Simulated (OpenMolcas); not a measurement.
**GeClF (SMILES [F][Ge][Cl]) at BLYP/ANO-R2 (sfX2C)**

Aim: the vertical electron affinity of GeClF at BLYP/ANO-R2 (sfX2C), from 2 runs. 

Program for the calculation: OpenMolcas 26.06.

6 further runs of the same task are left out: 6 set aside as unsound or not needed.

**1. Starting point**

GeClF: 3 atoms, total charge 0, spin state singlet. As SMILES, `[F][Ge][Cl]`. The coordinates come from a PBE0-D4/def2-TZVP relaxation.

Bond lengths: F1–Ge2 1.748 Å, Ge2–Cl3 2.180 Å. Angles: F1–Ge2–Cl3 98.3°.

**2. The charge distribution at BLYP/ANO-R2 (sfX2C)**

mol.input

```
&GATEWAY
  Coord
  3
  angstrom
  F        0.110400       1.418700       0.206200
  Ge      -0.762800       0.035600      -0.410300
  Cl       0.641600      -1.519100       0.191000
  Basis=ANO-R2
  Group=NoSym

&SEWARD

&SCF
  KSDFT=BLYP
  PrOrbitals=1 1

&LOCALISATION
  Pipek-Mezey
```

Command:

```console
$ export MOLCAS_MEM=1860
$ pymolcas mol.input > mol.log
```

What it wrote:

```text
--- Start Module: gateway ---

                                              &GATEWAY

                       available to each process: 1.9 GB of memory, 1 thread

++    Symmetry information:
      ---------------------

                    Character Table for C1

                             E
                    a        1  x, y, xy, Rz, z, xz, Ry, yz, Rx, I
--

++    Basis set information:
      ----------------------

      Basis set label: F.ANO-R...4S4P2D1F.

      Electronic valence basis set:
      ------------------
      Associated Effective Charge   9.000000 au
      Associated Actual Charge      9.000000 au
      Nuclear Model: Finite nucleus - Gaussian distribution
        Gaussian exponent, Xi/bohr**(-2):  5.35469E+08

      Shell  nPrim  nBasis  Cartesian Spherical Contaminant
         s      13       4        X
         p       8       4        X
         d       4       2                 X
         f       3       1                 X

      Basis set label: GE.ANO-R...6S5P4D3F1G.

      Electronic valence basis set:
      ------------------
      Associated Effective Charge  32.000000 au
      Associated Actual Charge     32.000000 au
      Nuclear Model: Finite nucleus - Gaussian distribution
        Gaussian exponent, Xi/bohr**(-2):  2.52356E+08

      Shell  nPrim  nBasis  Cartesian Spherical Contaminant
         s      20       6        X
         p      15       5        X
         d       9       4                 X
         f       6       3                 X
         g       4       1                 X

      Basis set label: CL.ANO-R...5S4P3D1F.

      Electronic valence basis set:
      ------------------
      Associated Effective Charge  17.000000 au
      Associated Actual Charge     17.000000 au
      Nuclear Model: Finite nucleus - Gaussian distribution
        Gaussian exponent, Xi/bohr**(-2):  3.84638E+08

      Shell  nPrim  nBasis  Cartesian Spherical Contaminant
         s      17       5        X
         p      11       4        X
         d       7       3                 X
         f       5       1                 X
--

++    Molecular structure info:
      -------------------------

                    ************************************************
                    **** Cartesian Coordinates / bohr, angstrom ****
                    ************************************************

     Center  Label                x              y              z                     x              y              z
        1      F1               0.208626       2.680954       0.389662              0.110400       1.418700       0.206200
        2      GE2             -1.441483       0.067274      -0.775355             -0.762800       0.035600      -0.410300
        3      CL3              1.212448      -2.870683       0.360938              0.641600      -1.519100       0.191000

                    ***************************************
                    *    InterNuclear Distances / bohr    *
                    ***************************************

               1 F1            2 GE2           3 CL3
    1 F1       0.000000
    2 GE2      3.303248        0.000000
    3 CL3      5.641734        4.118993        0.000000

                    *******************************************
                    *    InterNuclear Distances / angstrom    *
                    *******************************************

               1 F1            2 GE2           3 CL3
    1 F1       0.000000
    2 GE2      1.748003        0.000000
    3 CL3      2.985477        2.179677        0.000000
--

            Nuclear Potential Energy            246.37735188 au

--- Stop Module: gateway /rc=_RC_ALL_IS_WELL_ ---

--- Start Module: seward ---

                                              &SEWARD

                       available to each process: 1.9 GB of memory, 1 thread

               SEWARD will generate:
                  Multipole Moment integrals up to order  2
                  Kinetic Energy integrals
                  Nuclear Attraction integrals (finite nuclei - Gaussian type)
                  One-Electron Hamiltonian integrals
                  Velocity integrals
                  Relativistic X2C integrals
                  Orbital angular momentum around ( -0.4707  -0.3478  -0.2916 )
                  Velocity quadrupole around ( -0.4707  -0.3478  -0.2916 )
                  Atomic mean-field integrals
                  Two-Electron Repulsion integrals

                   Integrals are discarded if absolute value <: 1.00E-14
                   Integral cutoff threshold is set to       <: 1.00E-16

            Nuclear Potential Energy            246.37735188 au

      Basis set specifications :
      Symmetry species         a
      Basis functions          143

--- Stop Module: seward /rc=_RC_ALL_IS_WELL_ ---
--- Module seward spent 29 seconds ---

--- Start Module: scf ---

                                                &SCF

                       available to each process: 1.9 GB of memory, 1 thread

 ###############################################################################
 ###     Minimized-density-differences option turned off!                    ###
 ###############################################################################
++    Input section:
      --------------

      Header of the integral files:

[... 8 lines left out ...]
      Nuclear repulsion energy =  246.37735188
[... 65 lines left out ...]
++ Convergence information
                                   BLYP       iterations: Energy and convergence statistics
[... 21 lines left out ...]
       Convergence after  14 Iterations
[... 3 lines left out ...]
 *                                             SCF/KS-DFT Program, Final results                                             *
 *                                                       Final Results                                                       *
[... 110 lines left out ...]
      Dipole Moment (debye):
[... 25 lines left out ...]
 Convergence threshold:   1.0000E-06 (functional)
 Convergence threshold:   1.0000E-02 (gradient)
[... 9 lines left out ...]
      Title: Final localised MO's
[... 141 lines left out ...]
   94    4.7083    0.0000         37 GE2    4s     ( 0.901),    42 GE2    4px    ( 0.702),    84 GE2    4f0    ( 0.511),    90 GE2    4f2+   (-0.501),
                                 107 CL3    3s     (-0.564),

   95    4.7615    0.0000         84 GE2    4f0    ( 0.308),    86 GE2    6f0    (-0.262),    87 GE2    4f1+   (-0.510),    89 GE2    6f1+   ( 0.435),
                                  90 GE2    4f2+   ( 0.362),    92 GE2    6f2+   (-0.308),

   96    4.7697    0.0000          2 F1     2s     (-0.835),     3 F1     3s     (-0.774),    47 GE2    4py    ( 1.217),

   97    4.9184    0.0000         61 GE2    5d1-   ( 0.287),    75 GE2    4f3-   ( 0.355),    77 GE2    6f3-   (-0.333),    78 GE2    4f2-   (-0.395),
                                  80 GE2    6f2-   ( 0.372),    81 GE2    4f1-   (-0.440),    82 GE2    5f1-   ( 0.238),    83 GE2    6f1-   ( 0.415),
                                 119 CL3    3pz    ( 0.255),

   98    5.1582    0.0000         37 GE2    4s     (-1.395),    42 GE2    4px    (-0.835),    47 GE2    4py    ( 1.198),   107 CL3    3s     ( 1.613),
                                 108 CL3    4s     ( 1.091),   111 CL3    3px    (-0.857),   115 CL3    3py    ( 0.888),

   99    5.4859    0.0000          2 F1     2s     (-2.151),     3 F1     3s     (-1.603),     4 F1     4s     ( 1.116),    37 GE2    4s     ( 1.655),
                                  47 GE2    4py    ( 1.613),

  100    5.6159    0.0000         28 F1     4f2-   ( 0.409),    31 F1     4f1+   (-0.727),

  101    5.6182    0.0000         28 F1     4f2-   (-0.422),    29 F1     4f1-   ( 0.476),    30 F1     4f0    (-0.543),    32 F1     4f2+   ( 0.400),
                                  33 F1     4f3+   (-0.284),

  102    5.6759    0.0000         30 F1     4f0    ( 0.400),    31 F1     4f1+   ( 0.451),    32 F1     4f2+   ( 0.545),    33 F1     4f3+   (-0.456),

  103    5.7012    0.0000         27 F1     4f3-   (-0.336),    28 F1     4f2-   ( 0.319),    29 F1     4f1-   ( 0.601),    31 F1     4f1+   ( 0.408),
                                  32 F1     4f2+   (-0.308),

  104    5.7096    0.0000         27 F1     4f3-   (-0.700),    28 F1     4f2-   (-0.377),    32 F1     4f2+   (-0.384),

  105    5.7297    0.0000          2 F1     2s     (-0.675),     3 F1     3s     (-0.489),     4 F1     4s     ( 0.338),    27 F1     4f3-   ( 0.380),
                                  29 F1     4f1-   ( 0.430),    30 F1     4f0    ( 0.427),    32 F1     4f2+   (-0.358),    33 F1     4f3+   (-0.369),
                                  47 GE2    4py    ( 0.618),

  106    5.8167    0.0000          2 F1     2s     (-0.448),     3 F1     3s     (-0.475),    28 F1     4f2-   (-0.509),    30 F1     4f0    ( 0.368),
                                  33 F1     4f3+   ( 0.610),    37 GE2    4s     ( 0.372),    47 GE2    4py    ( 0.410),

  107    6.2946    0.0000        113 CL3    5px    (-0.478),   121 CL3    5pz    ( 0.882),

  108    6.3121    0.0000          2 F1     2s     ( 0.318),    47 GE2    4py    (-0.352),   113 CL3    5px    ( 0.484),   117 CL3    5py    ( 0.615),
                                 121 CL3    5pz    ( 0.326),

  109    6.4946    0.0000         20 F1     4d1-   ( 0.493),    22 F1     4d0    (-0.442),    24 F1     4d1+   (-0.421),    26 F1     4d2+   ( 0.351),

  110    6.5677    0.0000          2 F1     2s     ( 0.336),     3 F1     3s     ( 0.268),    18 F1     4d2-   ( 0.333),    22 F1     4d0    ( 0.393),
                                  24 F1     4d1+   (-0.517),    47 GE2    4py    (-0.384),   113 CL3    5px    ( 0.449),   121 CL3    5pz    ( 0.269),

  111    7.3066    0.0000         14 F1     3pz    (-0.415),    18 F1     4d2-   (-0.449),    20 F1     4d1-   ( 0.706),    22 F1     4d0    ( 0.568),
                                  52 GE2    4pz    ( 0.394),

  112    7.3807    0.0000         26 F1     4d2+   ( 0.833),   117 CL3    5py    ( 0.427),

  113    7.4850    0.0000         26 F1     4d2+   ( 0.434),    37 GE2    4s     ( 0.718),    38 GE2    5s     ( 0.375),    56 GE2    4d2-   ( 0.394),
                                 108 CL3    4s     (-0.503),   113 CL3    5px    ( 0.615),   117 CL3    5py    (-0.688),

  114    7.5800    0.0000          2 F1     2s     (-1.220),     3 F1     3s     (-1.573),    10 F1     3py    ( 0.847),    37 GE2    4s     ( 1.686),
                                  47 GE2    4py    ( 1.265),

  115    9.0091    0.0000         62 GE2    6d1-   ( 0.328),    66 GE2    6d0    ( 0.569),    70 GE2    6d1+   ( 0.359),

  116    9.0600    0.0000         62 GE2    6d1-   ( 0.680),
[... 9 lines of this table left out ...]
  121    9.7654    0.0000         97 GE2    5g3-   ( 0.303),   100 GE2    5g0    ( 0.466),   101 GE2    5g1+   (-0.397),   102 GE2    5g2+   (-0.549),
                                 104 GE2    5g4+   ( 0.349),

  122    9.7906    0.0000         12 F1     5py    (-0.387),   100 GE2    5g0    ( 0.373),   101 GE2    5g1+   ( 0.577),   103 GE2    5g3+   (-0.441),

  123    9.8062    0.0000         12 F1     5py    (-0.435),    58 GE2    6d2-   ( 0.353),   101 GE2    5g1+   (-0.578),   102 GE2    5g2+   ( 0.397),

  124    9.8333    0.0000         96 GE2    5g4-   (-0.316),    97 GE2    5g3-   ( 0.387),    99 GE2    5g1-   ( 0.590),   100 GE2    5g0    (-0.306),
                                 102 GE2    5g2+   ( 0.408),

  125    9.8648    0.0000         12 F1     5py    ( 0.298),    47 GE2    4py    (-0.259),    58 GE2    6d2-   (-0.274),    96 GE2    5g4-   ( 0.470),
                                  98 GE2    5g2-   ( 0.247),   100 GE2    5g0    ( 0.385),   102 GE2    5g2+   ( 0.479),   103 GE2    5g3+   (-0.294),
                                 104 GE2    5g4+   ( 0.249),   107 CL3    3s     (-0.283),
[... 11 lines of this table left out ...]
  130   10.3970    0.0000          8 F1     5px    ( 0.303),    12 F1     5py    (-0.282),    96 GE2    5g4-   ( 0.482),    97 GE2    5g3-   ( 0.511),
                                 104 GE2    5g4+   (-0.450),

  131   11.1010    0.0000          2 F1     2s     ( 0.585),     4 F1     4s     (-0.480),     9 F1     2py    (-0.456),    12 F1     5py    ( 0.542),
                                  37 GE2    4s     (-0.876),    42 GE2    4px    (-0.672),    48 GE2    5py    ( 0.463),    58 GE2    6d2-   ( 0.485),
                                 107 CL3    3s     ( 0.617),   108 CL3    4s     ( 0.527),
[... 13 lines of this table left out ...]
                                 108 CL3    4s     ( 0.651),   115 CL3    3py    ( 0.436),   116 CL3    4py    ( 0.415),   123 CL3    4d2-   ( 0.502),
                                 124 CL3    5d2-   (-0.669),

  137   16.3390    0.0000         87 GE2    4f1+   ( 0.266),    88 GE2    5f1+   (-0.352),    89 GE2    6f1+   ( 0.506),    92 GE2    6f2+   ( 0.353),
                                  95 GE2    6f3+   (-0.351),

  138   16.4720    0.0000         84 GE2    4f0    (-0.322),    85 GE2    5f0    ( 0.395),    86 GE2    6f0    (-0.632),    92 GE2    6f2+   ( 0.441),

  139   16.5440    0.0000         47 GE2    4py    ( 0.354),    77 GE2    6f3-   (-0.323),    80 GE2    6f2-   ( 0.399),    81 GE2    4f1-   (-0.288),
[... 6 lines of this table left out ...]
  142   17.3210    0.0000         47 GE2    4py    ( 0.358),    77 GE2    6f3-   ( 0.660),    80 GE2    6f2-   ( 0.498),    95 GE2    6f3+   ( 0.390),
                                 107 CL3    3s     ( 0.611),

  143   17.3690    0.0000          2 F1     2s     ( 0.563),    80 GE2    6f2-   (-0.407),    92 GE2    6f2+   ( 0.381),    95 GE2    6f3+   ( 0.709),

--

--- Stop Module: localisation /rc=_RC_ALL_IS_WELL_ ---

.##################.
.# Happy landing! #.
.##################.

    Timing: Wall=55.59 User=48.20 System=7.37
```

Run time: 56 s. Hardware: 1 thread of Arm Neoverse V1, shared host; peak memory 1.2 GiB.

Atomic charges (e):

```csv
atom,Mulliken,program's own
F1,-0.335,-0.389
Ge2,+0.551,+0.607
Cl3,-0.217,-0.217
```

(Continued in part 2 of 2.)
